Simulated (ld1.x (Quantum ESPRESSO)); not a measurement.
# A TM potential for F, from input to tests

Task: generate the file, and judge it by its errors in other configurations, its logarithmic derivatives, its ghosts and its cutoff.

Program: ld1.x (Quantum ESPRESSO) 7.5. Reference atom: LDA (PW92), scalar-relativistic, spherical and spin-unpolarised. All values are calculated.

### 1 Starting point

The settings as typed:

| Property | Result |
| --- | --- |
| element | fluorine (F, Z = 9) |
| type | norm-conserving Troullier–Martins (Kleinman–Bylander form) |
| frozen core | [He] |
| valence charge | 7 |
| reference configuration | 2s2 2p5 |
| partial waves | 2s (bound): rc 0.55 bohr; 3d channel at 0.3 Ry: rc 1.40 bohr; 2p (bound): rc 1.60 bohr |
| local potential | the p channel |
| core correction | Bessel-smoothed model core, default radius (core density twice the valence density) |

An earlier all-electron run gives the scale for the radii.

All-electron outer shells of the reference configuration (LDA (PW92), scalar-relativistic, ld1.x):

| shell | level (eV) | outermost node (bohr) | outermost maximum (bohr) |
| --- | --- | --- | --- |
| 1s | -658.94 | – | 0.12 |
| 2s | -29.65 | 0.24 | 0.77 |
| 2p | -11.30 | – | 0.71 |

### 2 Generation

The input, F.in:

```
 &input
   title='F', zed=9., rel=1, dft='PW', iswitch=3,
   config='[He] 2s2 2p5 3d-2',
   nld=3, rlderiv=1.75, eminld=-4.0, emaxld=5.0, deld=0.02
 /
 &inputp
   pseudotype=2, tm=.true., lloc=1,
   nlcc=.true., new_core_ps=.true.,
   file_pseudopw='F.UPF', file_wfcaegen='ae.wfc', file_wfcncgen='nc.wfc', file_beta='beta', file_chi='chi'
 /
3
2S  1  0   2.00   0.00  0.55  0.55  0.0
3D  3  2  -2.00   0.30  1.40  1.40  0.0
2P  2  1   5.00   0.00  1.60  1.60  0.0
 &test
   configts(1)='2s2 2p5'
 /
```

Launch:

```
$ ld1.x < F.in > F.out
```

What the program wrote to F.out (without the banner and most projector matrices):

```text
     Program LD1 v.7.5
     --------------------------- All-electron run ----------------------------

     F
     scalar relativistic calculation

     atomic number is  9.00
     dft =PW   lsd =0 sic =0 latt =0  beta=0.20 tr2=1.0E-14
     Exchange-correlation= PW
                           (   1   4   0   0   0   0   0)
     mesh =1105 r(mesh) =  99.76081 a.u. xmin = -7.00 dx = 0.01250
     1 Ry =  13.60569312 eV, c = 137.03599908

     n l     nl                  e(Ry)          e(Ha)          e(eV)
     1 0     1S 1( 2.00)       -48.4315       -24.2158      -658.9448
     2 0     2S 1( 2.00)        -2.1792        -1.0896       -29.6490
     2 1     2P 1( 5.00)        -0.8302        -0.4151       -11.2953

     final scf error:  5.0E-15 reached in  40 iterations

     Etot =    -198.377594 Ry,     -99.188797 Ha,   -2699.064669 eV

     Ekin =     197.872565 Ry,      98.936283 Ha,    2692.193401 eV
     Encl =    -476.135291 Ry,    -238.067645 Ha,   -6478.150648 eV
     Eh   =      99.142751 Ry,      49.571376 Ha,    1348.905851 eV
     Exc  =     -19.257620 Ry,      -9.628810 Ha,    -262.013274 eV

     normalization and overlap integrals

     s(1S/1S) =  1.000000  <r> =   0.1772  <r2> =    0.0424  r(max) =   0.1154
     s(2S/2S) =  1.000000  <r> =   1.0100  <r2> =    1.2456  r(max) =   0.7713
     s(2P/2P) =  1.000000  <r> =   1.1044  <r2> =    1.6353  r(max) =   0.7066

     ------------------------ End of All-electron run ------------------------

     --------------------- Generating NC pseudopotential ---------------------

      Generating local pot.: lloc=1, matching radius rcloc =   1.6000

      Computing core charge for nlcc:

       r > 0.28 : true rho core
      Core charge pseudized with two Bessel functions
      Integrated core pseudo-charge :   1.45

      Wfc   2S  rcut= 0.550  Using Troullier-Martins method

      Wfc   3D  rcut= 1.388  Using Troullier-Martins method

     ------------------- End of pseudopotential generation -------------------

     [... the all-electron block is printed once more ...]


     Computing logarithmic derivative in   1.74900
     Computing logarithmic derivative in   1.74900
     Computing the partial wave expansion
     R is outside the sphere for l=    0 j= 0.00
       no projector for channel:   1
     R is outside the sphere for l=    2 j= 0.00

     ---------------------- Testing the pseudopotential ----------------------

     F
     scalar relativistic calculation

     atomic number is  9.00   valence charge is  7.00
     dft =PW   lsd =0 sic =0 latt =0  beta=0.20 tr2=1.0E-14
     mesh =1105 r(mesh) =  99.76081 xmin = -7.00 dx = 0.01250

     n l     nl             e AE (Ry)        e PS (Ry)    De AE-PS (Ry)
     1 0     2S   1( 2.00)       -2.17916       -2.17916       -0.00000
     2 1     2P   1( 5.00)       -0.83019       -0.83019        0.00000

     eps = 1.0E-14  iter = 15

     Etot =    -198.377594 Ry,     -99.188797 Ha,   -2699.064669 eV
     Etotps =   -52.394004 Ry,     -26.197002 Ha,    -712.856733 eV

     Ekin =      30.938290 Ry,      15.469145 Ha,     420.936877 eV
     Encl =    -115.437973 Ry,     -57.718987 Ha,   -1570.613636 eV
     Ehrt =      41.274411 Ry,      20.637206 Ha,     561.566975 eV
     Ecxc =     -14.177898 Ry,      -7.088949 Ha,    -192.900125 eV
     (Ecc =      -5.157510 Ry,      -2.578755 Ha,     -70.171493 eV)
     Epseu=       5.009166 Ry,       2.504583 Ha,      68.153176 eV

     ---------------------- End of pseudopotential test ----------------------
```

It took 1.1 s on 1 thread of Neoverse-V1, shared host. This counts the later configuration tests of the new file too.

Partial waves on a coarse radial grid (AE all-electron, PS pseudo):

```
r (bohr)    2s AE   2s PS
   0.080  -0.4486  0.1075
   0.160  -0.3220  0.2145
   0.240  -0.0180  0.3240
   0.320   0.2986  0.4476
   0.400   0.5655  0.5994
   0.480   0.7654  0.7668
   0.560   0.9003  0.9003
   0.640   0.9800  0.9800
   0.720   1.0157  1.0157
   0.800   1.0185  1.0185
   0.880   0.9973  0.9973
   0.960   0.9598  0.9598
   1.040   0.9117  0.9117
   1.120   0.8571  0.8571
   1.200   0.7994  0.7994
   1.280   0.7408  0.7408
   1.360   0.6828  0.6828
   1.440   0.6268  0.6268
   1.520   0.5732  0.5732
   1.600   0.5227  0.5227
   1.680   0.4754  0.4754
   1.760   0.4314  0.4314
   1.840   0.3908  0.3908
   1.920   0.3533  0.3533
   2.000   0.3191  0.3191
   2.080   0.2877  0.2877
```

(Part 1 of 2 ends here.)
